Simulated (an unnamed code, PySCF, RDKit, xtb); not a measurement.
# Solving GaGeNH2F2, step by step, part 2 of 2

Given the formula GaGeNH2F2 and nothing else, which arrangement of the atoms is the most stable in the gas at 298.15 K, and what are its properties?

xtb, the unnamed code and PySCF; isolated molecules. The steps go on from the part before.

## Step 11: c094c at MP2/def2-TZVPP

The input, input.yaml:

```yaml
crystal:
  periodic: [false, false, false]
  atoms:
    - {symbol: F, position_ang: [-0.395479, 0.878443, -1.770619]}
    - {symbol: F, position_ang: [0.009685, -0.174981, 0.980225]}
    - {symbol: Ga, position_ang: [0.324657, -0.537839, -0.995441]}
    - {symbol: Ge, position_ang: [-1.394415, -1.493557, 1.196223]}
    - {symbol: N, position_ang: [-1.036406, -1.825575, -0.524139]}
    - {symbol: H, position_ang: [1.818469, -0.864935, -1.269060]}
    - {symbol: H, position_ang: [-1.507342, -2.498427, -1.125035]}
basis:
  gaussian: {orbitals: def2-TZVPP}
correlation: {method: mp2, frozen_orbitals: {"N": 1, Ge: 9, H: 0, Ga: 9, F: 1}}
```

Launch:

```sh
$ dft run input.yaml --threads 2 --pin off --max-ram 4350MiB --events-out events.jsonl --progress --plain --runs-dir runs
```

The program printed (excerpt; [...] marks lines left out):

```text
Warning: RAYON_NUM_THREADS=2 ignored (pool sized by the plan → 2); use --threads N
Functional definition: HF
  name "HF"
[...]
1406 factors; integrals over basis functions are off by at most 1.0e-3 eV
[...]
mean field -115739.63321298 eV, -4253.3530694361 hartree, gradient 1.0e-6 eV, S^2 0.000000; 0 other end points of the search recorded, 0 dependent functions left out
21 core orbitals not correlated: weight in the atoms' cores, before any rotation towards them, 1.000 or more for the frozen orbitals, at most 0.000 for the correlated occupied ones
reference -115739.63321298 eV, -4253.3530694361 hartree; 24, 24 occupied and 172, 172 virtual orbitals, 1406 factors
second order -31.82019848 eV of doubles, -0.00000000 eV of singles
Total energy: -115771.45341146 eV, -4254.5224401617 hartree
```

It took 8.4 s on 2 threads of Intel Xeon Platinum 8259CL at 2.50GHz (Skylake/Cascade Lake), shared host.

## Step 12: c657a at CCSD(T)/def2-SVP

The input, input.yaml:

```yaml
crystal:
  periodic: [false, false, false]
  atoms:
    - symbol: F
      position_ang: [0.749592, -1.872366, 2.610827]
    - symbol: F
      position_ang: [-0.003266, 1.855929, -0.942397]
    - symbol: Ga
      position_ang: [-1.308794, 1.110247, -0.022653]
    - symbol: Ge
      position_ang: [1.134312, -0.661283, 1.366361]
    - symbol: N
      position_ang: [-0.631979, -0.154150, 1.121901]
    - symbol: H
      position_ang: [-1.291027, -0.663226, 1.716428]
    - symbol: H
      position_ang: [-2.766456, 1.573670, -0.268517]
basis:
  gaussian:
    orbitals: def2-SVP
correlation:
  method: ccsd_t
  frozen_orbitals: {"N": 1, Ge: 9, H: 0, Ga: 9, F: 1}
```

Launch:

```sh
$ dft run input.yaml --threads 2 --pin off --max-ram 4350MiB --events-out events.jsonl --progress --plain --runs-dir runs
```

The program printed (excerpt; [...] marks lines left out):

```text
Warning: RAYON_NUM_THREADS=2 ignored (pool sized by the plan → 2); use --threads N
Functional definition: HF
  name "HF"
[...]
1139 factors; integrals over basis functions are off by at most 6.8e-4 eV
[...]
mean field -115716.60698053 eV, -4252.5068710012 hartree, gradient 4.4e-6 eV, S^2 0.000000; 0 other end points of the search recorded, 0 dependent functions left out
21 core orbitals not correlated: weight in the atoms' cores, before any rotation towards them, 1.000 or more for the frozen orbitals, at most 0.000 for the correlated occupied ones
reference -115716.60698053 eV, -4252.5068710012 hartree; 24, 24 occupied and 71, 71 virtual orbitals, 1139 factors
second order -26.14402613 eV of doubles, -0.00000000 eV of singles
cycle   1  -25.17184966 eV  change    9.7e-1 eV  update   1.5e-1
[...]
cycle  10  -26.12178744 eV  change   -4.2e-5 eV  update   2.7e-5
perturbative correction -0.70256317 eV, -0.0258187204 hartree
Total energy: -115743.43133115 eV, -4253.4926477042 hartree
```

Run time: 18 s. Hardware: 2 threads of Intel Xeon Platinum 8259CL at 2.50GHz (Skylake/Cascade Lake), shared host; peak memory 0.61 GiB.

## Step 13: Putting it together

Energies in kcal/mol from c094c; G adds the thermal terms to the CCSD(T)/def2-SVP + MP2/def2-TZVPP - MP2/def2-SVP energy. The columns left of the relaxed level are at the tight-binding geometries.

```tsv
label	SMILES	spin	GFN2-xTB	HF/STO-3G	r2SCAN-D4/def2-SVP	B3LYP-D3(BJ)/def2-SVP	HF/def2-SVP	MP2/def2-SVP	CCSD(T)/def2-SVP + MP2/def2-TZVPP - MP2/def2-SVP	G	share at equilibrium	T1
c094c	[F][GaH]1[NH][Ge][F]1 ‡	singlet	0.0	0.0	0.0	0.0	0.0	0.0	0.0	0.0	100.0 %	0.016
c657a	[F][GaH][NH][Ge][F] ‡	singlet	8.4	11.3	7.6	8.7	7.9	10.3	7.4	6.4	< 0.1 %	0.015
c655a	[F][GaH][NH][Ge][F] ‡	singlet	8.3	10.8	7.4	9.0	8.3	10.2	7.9	7.0	< 0.1 %	0.015
```

‡ marks the bonded skeleton alone, with all bonds drawn single: no Lewis structure was assigned that passes a check against the bond lengths.

Lowest found: c094c, `[F][GaH]1[NH][Ge][F]1` ‡, a singlet of point group C1. Bond lengths: F1–Ga3 1.768 Å, F2–Ga3 2.033 Å, F2–Ge4 1.938 Å, Ga3–N5 1.932 Å, Ge4–N5 1.788 Å, Ga3–H6 1.553 Å, N5–H7 1.018 Å. Some angles: F1–Ga3–F2 102.7°, F1–Ga3–N5 110.7°, F2–Ga3–N5 76.9°, Ga3–F2–Ge4 95.7°, F2–Ge4–N5 82.8°, Ga3–N5–Ge4 104.6°, F1–Ga3–H6 118.9°, F2–Ga3–H6 111.0°, N5–Ga3–H6 125.5°, Ga3–N5–H7 128.5°.

```xyz
7

F    -0.3955    0.8784   -1.7706
F     0.0097   -0.1750    0.9802
Ga    0.3247   -0.5378   -0.9954
Ge   -1.3944   -1.4936    1.1962
N    -1.0364   -1.8256   -0.5241
H     1.8185   -0.8649   -1.2691
H    -1.5073   -2.4984   -1.1250
```

‡ marks the bonded skeleton alone, with all bonds drawn single: no Lewis structure was assigned that passes a check against the bond lengths.

## Step 14: Density, orbitals and dipole (PBE0/def2-TZVPD)

The input, input.yaml:

```yaml
crystal:
  periodic: [false, false, false]
  atoms:
    - {symbol: F, position_ang: [-0.395479, 0.878443, -1.770619]}
    - {symbol: F, position_ang: [0.009685, -0.174981, 0.980225]}
    - {symbol: Ga, position_ang: [0.324657, -0.537839, -0.995441]}
    - {symbol: Ge, position_ang: [-1.394415, -1.493557, 1.196223]}
    - {symbol: "N", position_ang: [-1.036406, -1.825575, -0.524139]}
    - {symbol: H, position_ang: [1.818469, -0.864935, -1.269060]}
    - {symbol: H, position_ang: [-1.507342, -2.498427, -1.125035]}
basis:
  gaussian:
    orbitals: def2-TZVPD
output: {forces: true, orbitals: {seedname: orbitals}}
hamiltonian:
  xc: pbe0
```

Launch:

```sh
$ dft run input.yaml --threads 2 --pin off --max-ram 4350MiB --events-out events.jsonl --progress --plain --runs-dir runs
```

The program printed (excerpt; [...] marks lines left out):

```text
Warning: RAYON_NUM_THREADS=2 ignored (pool sized by the plan → 2); use --threads N
Functional definition: PBE0
  name "PBE0"
[...]
1525 factors; their error is unknown
[...]
mean field -115838.21607469 eV, -4256.9759227821 hartree, gradient 4.5e-5 eV, S^2 0.000000; 0 other end points of the search recorded, 0 dependent functions left out
[...]
reference -115838.21611650 eV, -4256.9759243185 hartree; 45, 45 occupied and 198, 198 virtual orbitals, 1525 factors
[...]
Atom 2 at     0.324657    -0.537839    -0.995441 Å, force    -0.191989    -0.145226     0.024098 eV/Å
Atom 3 at    -1.394415    -1.493557     1.196223 Å, force     0.292502     0.107200    -0.470467 eV/Å
Atom 4 at    -1.036406    -1.825575    -0.524139 Å, force    -0.055859    -0.002521     0.065743 eV/Å
Atom 5 at     1.818469    -0.864935    -1.269060 Å, force    -0.070447     0.020792     0.026015 eV/Å
Atom 6 at    -1.507342    -2.498427    -1.125035 Å, force     0.151420     0.237630     0.242265 eV/Å
Dipole moment:    -0.270251    -0.788718     0.344724 e Å
```

It took 13 s on 2 threads of Intel Xeon Platinum 8259CL at 2.50GHz (Skylake/Cascade Lake), shared host; peak memory 0.94 GiB.

## Step 15: Frequencies after a tight-binding relaxation (GFN2-xTB)

The input, start.xyz:

```xyz
7
c094c
F     -0.395479     0.878443    -1.770619
F      0.009685    -0.174981     0.980225
Ga     0.324657    -0.537839    -0.995441
Ge    -1.394415    -1.493557     1.196223
N     -1.036406    -1.825575    -0.524139
H      1.818469    -0.864935    -1.269060
H     -1.507342    -2.498427    -1.125035
```

Launch:

```sh
$ xtb start.xyz --gfn 2 --ohess tight
```

The program printed (excerpt; [...] marks lines left out):

```text
[...]
         ::                     SUMMARY                     ::
         :::::::::::::::::::::::::::::::::::::::::::::::::::::
         :: total energy             -16.716045410805 Eh    ::
         :: gradient norm              0.000260353662 Eh/a0 ::
         :: HOMO-LUMO gap              3.968609981377 eV    ::
         ::.................................................::
         :: SCC energy               -16.758975715858 Eh    ::
         :: -> isotropic ES            0.045933432185 Eh    ::
         :: -> anisotropic ES          0.000411954226 Eh    ::
         :: -> anisotropic XC          0.000674137991 Eh    ::
         :: -> dispersion             -0.004544652306 Eh    ::
         :: repulsion energy           0.042930305052 Eh    ::
         :: add. restraining           0.000000000000 Eh    ::
         :: total charge               0.000000000000 e     ::
         :::::::::::::::::::::::::::::::::::::::::::::::::::::
[...]
          | TOTAL ENERGY              -16.716045410805 Eh   |
          | TOTAL ENTHALPY            -16.683717033164 Eh   |
          | TOTAL FREE ENERGY         -16.726554089744 Eh   |
          | GRADIENT NORM               0.000260224476 Eh/α |
[...]
```

## Step 16: Electronic excitations (TD-CAM-B3LYP/def2-SVPD)

An in-house driver calls PySCF's response routines at TD-CAM-B3LYP/def2-SVPD; it has no typed input.

The program printed:

```text
coarse grid: 35496 points
cycle   1  E = -4256.9357798048  dE = -9.575e-01  |g| = 1.041e+00  |ddm| = 3.307e+00
cycle   2  E = -4256.7236702925  dE =  2.121e-01  |g| = 1.571e+00  |ddm| = 2.133e+00
cycle   3  E = -4257.1197138892  dE = -3.960e-01  |g| = 9.273e-02  |ddm| = 1.183e+00
cycle   4  E = -4257.1207345852  dE = -1.021e-03  |g| = 4.881e-02  |ddm| = 1.253e-01
cycle   5  E = -4257.1210990412  dE = -3.645e-04  |g| = 1.375e-02  |ddm| = 4.399e-02
cycle   6  E = -4257.1211302688  dE = -3.123e-05  |g| = 5.240e-03  |ddm| = 1.447e-02
cycle   7  E = -4257.1211364721  dE = -6.203e-06  |g| = 1.029e-03  |ddm| = 6.117e-03
final grid: 71272 points
cycle   8  E = -4257.1211095003  dE = -1.717e-07  |g| = 1.233e-03  |ddm| = 2.707e-03
cycle   9  E = -4257.1211092147  dE =  2.855e-07  |g| = 1.713e-03  |ddm| = 2.484e-03
cycle  10  E = -4257.1211097631  dE = -5.484e-07  |g| = 2.111e-04  |ddm| = 1.469e-03
cycle  11  E = -4257.1211097710  dE = -7.884e-09  |g| = 3.623e-05  |ddm| = 1.936e-04
cycle  12  E = -4257.1211097721  dE = -1.137e-09  |g| = 2.698e-05  |ddm| = 1.129e-04
cycle  13  E = -4257.1211097723  dE = -1.710e-10  |g| = 6.299e-06  |ddm| = 3.436e-05
converged SCF energy = -4257.1211097723

Static polarisability (au): isotropic 61.991, principal 53.754 56.390 75.828

Singlet excitations
state   eV       nm        f      main configurations
  1   4.9016    252.9   0.04309   H->L 0.84, H-1->L 0.12
  2   5.4788    226.3   0.06666   H-1->L 0.76, H->L 0.09, H->L+1 0.09
  3   5.8411    212.3   0.00582   H-1->L+1 0.61, H->L+1 0.35
  4   6.1977    200.0   0.07857   H->L+1 0.52, H-1->L+1 0.34
  5   7.1359    173.7   0.01279   H-2->L 0.83
  6   7.2963    169.9   0.07006   H-1->L+2 0.58, H->L+2 0.26
  7   7.6054    163.0   0.12829   H->L+3 0.34, H->L+2 0.22, H-2->L+1 0.12
  8   7.7084    160.8   0.02868   H-3->L 0.43, H-5->L 0.27, H-2->L 0.09

Triplet excitations (Tamm-Dancoff, eV): 3.6645 3.8937 4.9675
```

The roots found:

```tsv
excited state	energy (eV)	strength
1	4.902	0.0431
2	5.479	0.0667
3	5.841	0.0058
4	6.198	0.0786
5	7.136	0.0128
6	7.296	0.0701
7	7.605	0.1283
8	7.708	0.0287
```

## Step 17: NMR shieldings (GIAO PBE0/pcSseg-1)

An in-house driver calls PySCF's response routines at GIAO PBE0/pcSseg-1; it has no typed input.

The program printed:

```text
coarse grid: 35496 points
cycle   1  E = -4256.1704151266  dE = -9.765e-01  |g| = 1.537e+00  |ddm| = 2.740e+00
cycle   2  E = -4255.5679322978  dE =  6.025e-01  |g| = 2.374e+00  |ddm| = 2.105e+00
cycle   3  E = -4256.3887436550  dE = -8.208e-01  |g| = 3.933e-01  |ddm| = 1.588e+00
cycle   4  E = -4256.4161364251  dE = -2.739e-02  |g| = 1.496e-01  |ddm| = 3.391e-01
cycle   5  E = -4256.4191962035  dE = -3.060e-03  |g| = 7.672e-02  |ddm| = 1.220e-01
cycle   6  E = -4256.4202183122  dE = -1.022e-03  |g| = 8.985e-03  |ddm| = 4.905e-02
cycle   7  E = -4256.4202319760  dE = -1.366e-05  |g| = 2.355e-03  |ddm| = 7.607e-03
cycle   8  E = -4256.4202326347  dE = -6.587e-07  |g| = 8.250e-04  |ddm| = 1.627e-03
final grid: 71272 points
cycle   9  E = -4256.4202488803  dE =  7.676e-09  |g| = 1.312e-03  |ddm| = 1.352e-03
cycle  10  E = -4256.4202484251  dE =  4.552e-07  |g| = 2.180e-03  |ddm| = 1.798e-03
cycle  11  E = -4256.4202491337  dE = -7.086e-07  |g| = 1.186e-04  |ddm| = 1.112e-03
cycle  12  E = -4256.4202491351  dE = -1.428e-09  |g| = 1.049e-05  |ddm| = 7.753e-05
cycle  13  E = -4256.4202491351  dE = -7.276e-12  |g| = 7.610e-06  |ddm| = 1.303e-05
converged SCF energy = -4256.4202491351

GIAO shielding tensors (ppm)
atom      isotropic    diamagn.    paramagn.     s11        s22        s33       span
  0 F      324.028     477.673    -153.646    234.317    357.022    380.744    146.428
  1 F      239.896     478.019    -238.123    154.901    240.969    323.817    168.916
  2 Ga    1521.042    2638.205   -1117.163   1349.397   1484.983   1728.748    379.351
  3 Ge    1017.591    2754.446   -1736.855    154.084    876.674   2022.015   1867.931
  4 N       30.827     332.131    -301.304   -253.354    133.194    212.643    465.996
  5 H       26.069      27.306      -1.237     19.750     20.502     37.954     18.204
  6 H       23.867      30.625      -6.758     18.184     22.985     30.431     12.248
```

Isotropic shieldings (absolute, not shifts):

```tsv
atoms	shielding (ppm)
F1	324.0
F2	239.9
Ga3	1521.0
Ge4	1017.6
N5	30.8
H6	26.07
H7	23.87
```

## Step 18: The cation at the same geometry (PBE0/def2-TZVPD)

input.yaml: that of step 14 with these lines changed.

```diff
@@ -1 +1,4 @@
+basis:
+  gaussian:
+    orbitals: def2-TZVPD
 crystal:
@@ -10,6 +13,6 @@
     - {symbol: H, position_ang: [-1.507342, -2.498427, -1.125035]}
-basis:
-  gaussian:
-    orbitals: def2-TZVPD
-output: {forces: true, orbitals: {seedname: orbitals}}
+total_charge: 1
+magnetization:
+  spin_polarized: true
+  initial_magnetization: 1
 hamiltonian:
```

Launch:

```sh
$ dft run input.yaml --threads 2 --pin off --max-ram 4350MiB --events-out events.jsonl --progress --plain --runs-dir runs
```

The program printed (excerpt; [...] marks lines left out):

```text
Warning: RAYON_NUM_THREADS=2 ignored (pool sized by the plan → 2); use --threads N
Functional definition: PBE0
  name "PBE0"
[...]
1525 factors; their error is unknown
[...]
mean field -115828.07659133 eV, -4256.6033036412 hartree, gradient 1.4e-5 eV, S^2 0.774631; 2 other end points of the search recorded, 0 dependent functions left out
reference -115828.07663141 eV, -4256.6033051142 hartree; 45, 44 occupied and 198, 199 virtual orbitals, 1525 factors
Total energy: -115828.07663141 eV, -4256.6033051142 hartree
```

Wall time 55 s (2 threads of Intel Xeon Platinum 8259CL at 2.50GHz (Skylake/Cascade Lake), shared host); peak memory 1.8 GiB.

Difference from the parent: 10.14 eV.

## Step 19: The anion at the same geometry (PBE0/def2-TZVPD)

input.yaml: that of step 18 with these lines changed.

```diff
@@ -13,3 +13,3 @@
     - {symbol: H, position_ang: [-1.507342, -2.498427, -1.125035]}
-total_charge: 1
+total_charge: -1
 magnetization:
@@ -19 +19,3 @@
   xc: pbe0
+scf:
+  lower_state_search: "off"
```

Launch:

```sh
$ dft run input.yaml --threads 2 --pin off --max-ram 4350MiB --events-out events.jsonl --progress --plain --runs-dir runs
```

The program printed (excerpt; [...] marks lines left out):

```text
Warning: RAYON_NUM_THREADS=2 ignored (pool sized by the plan → 2); use --threads N
Functional definition: PBE0
  name "PBE0"
[...]
1525 factors; their error is unknown
[...]
mean field -115838.67823144 eV, -4256.9929067294 hartree, gradient 9.3e-6 eV, S^2 0.755507; 0 other end points of the search recorded, 0 dependent functions left out
reference -115838.67827509 eV, -4256.9929083332 hartree; 46, 45 occupied and 197, 198 virtual orbitals, 1525 factors
Total energy: -115838.67827509 eV, -4256.9929083332 hartree
Checks for a lower state left out: stability, starts, cluster_reference, orbital_swaps, neighbouring_geometries, increment
```

It took 15 s on 2 threads of Intel Xeon Platinum 8259CL at 2.50GHz (Skylake/Cascade Lake), shared host; peak memory 1.1 GiB.

Parent less the species with the added electron: 0.46 eV.

## Step 20: The triplet at the same geometry (PBE0/def2-TZVPD)

input.yaml: that of step 19 with these lines changed.

```diff
@@ -1,4 +1 @@
-basis:
-  gaussian:
-    orbitals: def2-TZVPD
 crystal:
@@ -13,9 +10,5 @@
     - {symbol: H, position_ang: [-1.507342, -2.498427, -1.125035]}
-total_charge: -1
-magnetization:
-  spin_polarized: true
-  initial_magnetization: 1
-hamiltonian:
-  xc: pbe0
-scf:
-  lower_state_search: "off"
+basis:
+  gaussian: {orbitals: def2-TZVPD}
+magnetization: {spin_polarized: true, initial_magnetization: 2}
+hamiltonian: {xc: {name: PBE0}}
```

Launch:

```sh
$ dft run input.yaml --threads 2 --pin off --max-ram 4350MiB --events-out events.jsonl --progress --plain --runs-dir runs
```

The program printed (excerpt; [...] marks lines left out):

```text
Warning: RAYON_NUM_THREADS=2 ignored (pool sized by the plan → 2); use --threads N
Functional definition: PBE0
  name "PBE0"
[...]
1525 factors; their error is unknown
[...]
mean field -115834.67960859 eV, -4256.8459600497 hartree, gradient 8.8e-6 eV, S^2 2.008319; 4 other end points of the search recorded, 0 dependent functions left out
reference -115834.67965118 eV, -4256.8459616151 hartree; 46, 44 occupied and 197, 199 virtual orbitals, 1525 factors
Total energy: -115834.67965118 eV, -4256.8459616151 hartree
```

Run time: 54 s. Hardware: 2 threads of Intel Xeon Platinum 8259CL at 2.50GHz (Skylake/Cascade Lake), shared host; peak memory 1.8 GiB.

It lies 3.54 eV above the singlet.

## Step 21: Results

The summary covers parts 1 to 2.

```
                                                        quantity                                                                                value
                                          lowest structure found                                                 [F][GaH]1[NH][Ge][F]1 ‡, singlet, C1
                                                   next finalist                             [F][GaH][NH][Ge][F] ‡, singlet, 6.4 kcal/mol higher in G
                       share at equilibrium, among the finalists                                                                              100.0 %
                                                          funnel  81 starts, 42 minima at GFN2-xTB, 19 screening runs, 2 rescued, 5 relaxed, 3 ranked
harmonic wavenumbers, lowest and highest (B3LYP-D3(BJ)/def2-SVP)                                                                     88 and 3598 cm⁻¹
                             rotational constants, same geometry                                                          0.176, 0.0383, 0.03686 cm⁻¹
                                 dipole moment (PBE0/def2-TZVPD)                                                                               4.33 D
                                   HOMO energy (PBE0/def2-TZVPD)                                                                             -8.19 eV
                                   LUMO energy (PBE0/def2-TZVPD)                                                                             -2.28 eV
                                 HOMO–LUMO gap (PBE0/def2-TZVPD)                                                                              5.92 eV
                      lowest excitation (TD-CAM-B3LYP/def2-SVPD)                                                                  4.90 eV (f = 0.043)
                    strongest of the states computed, same level                                                                  7.61 eV (f = 0.128)
             lowest triplet excitation, same level, Tamm-Dancoff                                                                              3.66 eV
                                      vertical ionisation energy                                                                             10.14 eV
                                      vertical electron affinity                                                                              0.46 eV
                                   vertical triplet less singlet                                                                             +3.54 eV
```

What this shows: The search ends on `[F][GaH]1[NH][Ge][F]1` ‡. The margin of 6.4 kcal/mol over the next finalist is beyond the usual error of the last level; it says nothing of structures that weren't ranked. HF/STO-3G, r2SCAN-D4/def2-SVP, B3LYP-D3(BJ)/def2-SVP, HF/def2-SVP and MP2/def2-SVP already put its bonding pattern lowest among the structures in one piece; GFN2-xTB favours the singlet [NH2][Ge][Ga]([F])[F] ‡ (c190a, not a finalist). One minimum inside the window was never screened. Lowest found is not proven lowest: the search is finite, and each finalist counts with one conformer. Patterns outside the rules of the enumeration were met only by chance.

‡ marks the bonded skeleton alone, with all bonds drawn single: no Lewis structure was assigned that passes a check against the bond lengths.
